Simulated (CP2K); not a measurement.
# SiHCl2F (SMILES F[SiH](Cl)Cl) at PBE0/TZV2P-MOLOPT-PBE0-GTH (core potential)

Aim: the energy change on altering one bond length of SiHCl2F at PBE0/TZV2P-MOLOPT-PBE0-GTH (core potential), from 2 runs. 

The results are computed with CP2K 2026.2.

**1. Starting point**

SiHCl2F: 5 atoms, total charge 0, spin state singlet. SMILES: `F[SiH](Cl)Cl`. The shape is that of a PBE0-D4/def2-TZVP optimisation.

Bond lengths: F1–Si2 1.581 Å, Si2–Cl3 2.024 Å, Si2–Cl4 2.024 Å, Si2–H5 1.467 Å. Angles: F1–Si2–Cl3 108.4°, F1–Si2–Cl4 108.4°, Cl3–Si2–Cl4 110.2°, F1–Si2–H5 109.1°, Cl3–Si2–H5 110.4°, Cl4–Si2–H5 110.4°.

**2. The energy at PBE0/TZV2P-MOLOPT-PBE0-GTH (core potential)**

run.inp

```
&FORCE_EVAL
    METHOD QUICKSTEP
    &DFT
        BASIS_SET_FILE_NAME BASIS_MOLOPT_UZH
        BASIS_SET_FILE_NAME BASIS_ADMM_UZH
        POTENTIAL_FILE_NAME POTENTIAL_UZH
        &QS
            METHOD GPW
            EPS_DEFAULT 1.0E-10
        &END QS
        &MGRID
            CUTOFF 400
            REL_CUTOFF 50
            NGRIDS 4
        &END MGRID
        &POISSON
            PERIODIC NONE
            POISSON_SOLVER WAVELET
        &END POISSON
        &SCF
            SCF_GUESS ATOMIC
            EPS_SCF 1.0E-06
            MAX_SCF 80
            ADDED_MOS 10
            &DIAGONALIZATION
                ALGORITHM STANDARD
            &END DIAGONALIZATION
            &MIXING
                METHOD DIRECT_P_MIXING
                ALPHA 0.4
            &END MIXING
        &END SCF
        &XC
            &XC_FUNCTIONAL
                &PBE
                    SCALE_X 0.75
                    SCALE_C 1.0
                &END PBE
            &END XC_FUNCTIONAL
            &HF
                FRACTION 0.25
                &SCREENING
                    EPS_SCHWARZ 1.0E-09
                &END SCREENING
                &MEMORY
                    MAX_MEMORY 1050
                &END MEMORY
            &END HF
        &END XC
        &AUXILIARY_DENSITY_MATRIX_METHOD
            ADMM_TYPE ADMMS
            EXCH_CORRECTION_FUNC PBEX
        &END AUXILIARY_DENSITY_MATRIX_METHOD
        &PRINT
            &MOMENTS
                PERIODIC F
                REFERENCE COM
                MAX_MOMENT 1
            &END MOMENTS
            &MO ON
                ENERGIES T
                OCCUPATION_NUMBERS T
                NDIGITS 6
                &EACH
                    QS_SCF 0
                &END EACH
                ADD_LAST NUMERIC
            &END MO
            &HIRSHFELD OFF
            &END HIRSHFELD
        &END PRINT
    &END DFT
    &SUBSYS
        &CELL
            ABC 13 13 13
            PERIODIC NONE
        &END CELL
        &COORD
            F      0.035500    -0.682700     1.466900
            Si     0.115700    -0.048400     0.020800
            Cl    -0.511900     1.872300     0.131500
            Cl    -1.092800    -1.108700    -1.208300
            H      1.503300    -0.106100    -0.452400
        &END COORD
        &TOPOLOGY
            &CENTER_COORDINATES
            &END CENTER_COORDINATES
        &END TOPOLOGY
        &KIND F
            BASIS_SET ORB TZV2P-MOLOPT-PBE0-GTH-q7
            BASIS_SET AUX_FIT admm-tzp-q7
            POTENTIAL GTH-PBE0-q7
        &END KIND
        &KIND Si
            BASIS_SET ORB TZV2P-MOLOPT-PBE0-GTH-q4
            BASIS_SET AUX_FIT admm-tzp-q4
            POTENTIAL GTH-PBE0-q4
        &END KIND
        &KIND Cl
            BASIS_SET ORB TZV2P-MOLOPT-PBE0-GTH-q7
            BASIS_SET AUX_FIT admm-tzp-q7
            POTENTIAL GTH-PBE0-q7
        &END KIND
        &KIND H
            BASIS_SET ORB TZV2P-MOLOPT-PBE0-GTH-q1
            BASIS_SET AUX_FIT admm-tzp-q1
            POTENTIAL GTH-PBE0-q1
        &END KIND
    &END SUBSYS
&END FORCE_EVAL

&GLOBAL
    PROJECT run
    RUN_TYPE ENERGY
    PRINT_LEVEL MEDIUM
&END GLOBAL
```

Started as:

```sh
OMP_NUM_THREADS=1 cp2k.psmp -i run.inp -o run.out
```

Log:

```text
CP2K| version string:                                       CP2K version 2026.2
[...]
 GLOBAL| Method name                                                        CP2K
[...]
 GLOBAL| Run type                                                         ENERGY
[...]
 DFT| Spin restricted Kohn-Sham (RKS) calculation                            RKS
 DFT| Multiplicity                                                             1
[...]
 DFT| Charge                                                                   0
[...]
 FUNCTIONAL| PBE:
 QS| Method:                                                                 GPW
[...]
 QS| Density cutoff [a.u.]:                                                200.0
[...]
 QS| Relative density cutoff [a.u.]:                                        25.0
[...]
                             - Atoms:                                          5
[...]
                             - Spherical basis functions:                    130
[...]
 Number of electrons:                                                         26
[...]
     1 P_Mix/Diag. 0.40E+00   11.1     1.80699196       -56.4826230202 -5.65E+01
[...]
    16 DIIS/Diag.  0.38E-06    7.8     0.00000015       -58.8758292092 -6.51E-12
  *** SCF run converged in    16 steps ***
[...]
  Overlap energy of the core charge distribution:               0.00000003816222
  Self energy of the core charge distribution:               -144.06161706533803
  Core Hamiltonian energy:                                     36.38246657981245
  Hartree energy:                                              60.91664565675370
  Exchange-correlation energy:                                 -9.32679453417024
  Hartree-Fock Exchange energy:                                -2.78652988443396
  Total energy:                                               -58.87582920921385
[...]
                     Mulliken Population Analysis
 #  Atom  Element  Kind  Atomic population                           Net charge
       1     F        1          7.330025                             -0.330025
       2     Si       2          3.132144                              0.867856
       3     Cl       3          7.252215                             -0.252215
       4     Cl       3          7.252276                             -0.252276
       5     H        4          1.033340                             -0.033340
 # Total charge                             26.000000                  0.000000
[...]
  Dipole moment [Debye]
    X=  0.8208778E+00 Y=  0.1352779E+00 Z= -0.6565014E+00  Total=      1.0597804
 ENERGY| Total FORCE_EVAL ( QS ) energy [hartree]            -58.875829209213855
[...]
```

It took 2.3 min on 1 thread of Intel Xeon at 2.60GHz (Ice Lake), shared host; peak memory 1.8 GiB.

**3. The distorted shape**

calc.inp

```
&FORCE_EVAL
 METHOD QS
 &DFT
  BASIS_SET_FILE_NAME BASIS_MOLOPT_UZH
  BASIS_SET_FILE_NAME BASIS_ADMM_UZH
  POTENTIAL_FILE_NAME POTENTIAL_UZH
  &QS
   METHOD GPW
   EPS_DEFAULT 1.0E-10
  &END QS
  &MGRID
   CUTOFF 400
   REL_CUTOFF 50
   NGRIDS 4
  &END MGRID
  &POISSON
   PERIODIC NONE
   POISSON_SOLVER WAVELET
  &END POISSON
  &SCF
   SCF_GUESS ATOMIC
   EPS_SCF 1.0E-06
   MAX_SCF 150
   ADDED_MOS 3
   &DIAGONALIZATION
    ALGORITHM STANDARD
   &END DIAGONALIZATION
   &MIXING
    METHOD DIRECT_P_MIXING
    ALPHA 0.4
   &END MIXING
  &END SCF
  &XC
   &XC_FUNCTIONAL
    &PBE
     SCALE_X 0.75
     SCALE_C 1.0
    &END PBE
   &END XC_FUNCTIONAL
   &HF
    FRACTION 0.25
    &SCREENING
     EPS_SCHWARZ 1.0E-09
    &END SCREENING
    &MEMORY
     MAX_MEMORY 1050
    &END MEMORY
   &END HF
  &END XC
  &AUXILIARY_DENSITY_MATRIX_METHOD
   ADMM_TYPE ADMMS
   EXCH_CORRECTION_FUNC PBEX
  &END AUXILIARY_DENSITY_MATRIX_METHOD
  &PRINT
   &MOMENTS
    PERIODIC F
    REFERENCE COM
    MAX_MOMENT 1
   &END MOMENTS
   &MO ON
    ENERGIES T
    OCCUPATION_NUMBERS T
    NDIGITS 6
    &EACH
     QS_SCF 0
    &END EACH
    ADD_LAST NUMERIC
   &END MO
   &HIRSHFELD OFF
   &END HIRSHFELD
  &END PRINT
 &END DFT
 &SUBSYS
  &CELL
   ABC 13 13 13
   PERIODIC NONE
  &END CELL
  &COORD
   UNIT bohr
   F     -0.7196379    -1.2574030     3.0403274
   Si    -0.5680819    -0.0587497     0.3075945
   Cl    -1.7540740     3.5708473     0.5167872
   Cl    -2.8518159    -2.0624263    -2.0150679
   H      2.8408253    -0.2004999    -0.8549121
  &END COORD
  &TOPOLOGY
   &CENTER_COORDINATES
   &END CENTER_COORDINATES
  &END TOPOLOGY
  &KIND F
   BASIS_SET ORB TZV2P-MOLOPT-PBE0-GTH-q7
   BASIS_SET AUX_FIT admm-tzp-q7
   POTENTIAL GTH-PBE0-q7
  &END KIND
  &KIND Si
   BASIS_SET ORB TZV2P-MOLOPT-PBE0-GTH-q4
   BASIS_SET AUX_FIT admm-tzp-q4
   POTENTIAL GTH-PBE0-q4
  &END KIND
  &KIND Cl
   BASIS_SET ORB TZV2P-MOLOPT-PBE0-GTH-q7
   BASIS_SET AUX_FIT admm-tzp-q7
   POTENTIAL GTH-PBE0-q7
  &END KIND
  &KIND H
   BASIS_SET ORB TZV2P-MOLOPT-PBE0-GTH-q1
   BASIS_SET AUX_FIT admm-tzp-q1
   POTENTIAL GTH-PBE0-q1
  &END KIND
 &END SUBSYS
&END FORCE_EVAL

&GLOBAL
 PROJECT_NAME calc
 RUN_TYPE ENERGY
 PRINT_LEVEL MEDIUM
&END GLOBAL
```

Started as:

```sh
OMP_NUM_THREADS=1 cp2k.psmp -i calc.inp > calc.out 2>&1
```

Log:

```text
CP2K| version string:                                       CP2K version 2026.2
[...]
 GLOBAL| Method name                                                        CP2K
[...]
 GLOBAL| Run type                                                         ENERGY
[...]
 DFT| Spin restricted Kohn-Sham (RKS) calculation                            RKS
 DFT| Multiplicity                                                             1
[...]
 DFT| Charge                                                                   0
[...]
 FUNCTIONAL| PBE:
 QS| Method:                                                                 GPW
[...]
 QS| Density cutoff [a.u.]:                                                200.0
[...]
 QS| Relative density cutoff [a.u.]:                                        25.0
[...]
                             - Atoms:                                          5
[...]
                             - Spherical basis functions:                    130
[...]
 Number of electrons:                                                         26
[...]
     1 P_Mix/Diag. 0.40E+00   10.8     1.51695934       -56.5499296440 -5.65E+01
[...]
    16 DIIS/Diag.  0.58E-06    8.1     0.00000037       -58.8364910492 -1.44E-11
  *** SCF run converged in    16 steps ***
[...]
  Overlap energy of the core charge distribution:               0.00000001757436
  Self energy of the core charge distribution:               -144.06161706533803
  Core Hamiltonian energy:                                     36.17700142053501
  Hartree energy:                                              61.07399584264348
  Exchange-correlation energy:                                 -9.26374011693860
  Hartree-Fock Exchange energy:                                -2.76213114764201
  Total energy:                                               -58.83649104916578
[...]
                     Mulliken Population Analysis
 #  Atom  Element  Kind  Atomic population                           Net charge
       1     F        1          7.317641                             -0.317641
       2     Si       2          3.207219                              0.792781
       3     Cl       3          7.232283                             -0.232283
       4     Cl       3          7.232338                             -0.232338
       5     H        4          1.010520                             -0.010520
 # Total charge                             26.000000                  0.000000
[...]
  Dipole moment [Debye]
    X=  0.2870567E+00 Y=  0.1904131E+00 Z= -0.5479292E+00  Total=      0.6472133
 ENERGY| Total FORCE_EVAL ( QS ) energy [hartree]            -58.836491049165780
[...]
```

It took 2.3 min on 1 thread of Intel Xeon at 2.60GHz (Ice Lake), shared host; peak memory 1.8 GiB.

**4. What came out**

Level: PBE0/TZV2P-MOLOPT-PBE0-GTH (core potential).

| quantity | value |
| --- | --- |
| first shape: total energy | -58.87583 Eh |
| first shape: dipole moment | 1.06 D |
| first shape: HOMO energy | -9.70 eV |
| first shape: LUMO energy | 0.13 eV |
| first shape: HOMO–LUMO gap | 9.84 eV |
| distorted shape: total energy | -58.83649 Eh |
| distorted shape: dipole moment | 0.65 D |
| distorted shape: HOMO energy | -9.22 eV |
| distorted shape: LUMO energy | -0.93 eV |
| distorted shape: HOMO–LUMO gap | 8.29 eV |
| energy change with the Si2–H5 bond stretched from 1.467 to 1.907 Å | 1.070 eV |

With the Si2–H5 bond stretched from 1.467 to 1.907 Å the energy rises by 1.07 eV (25 kcal/mol).
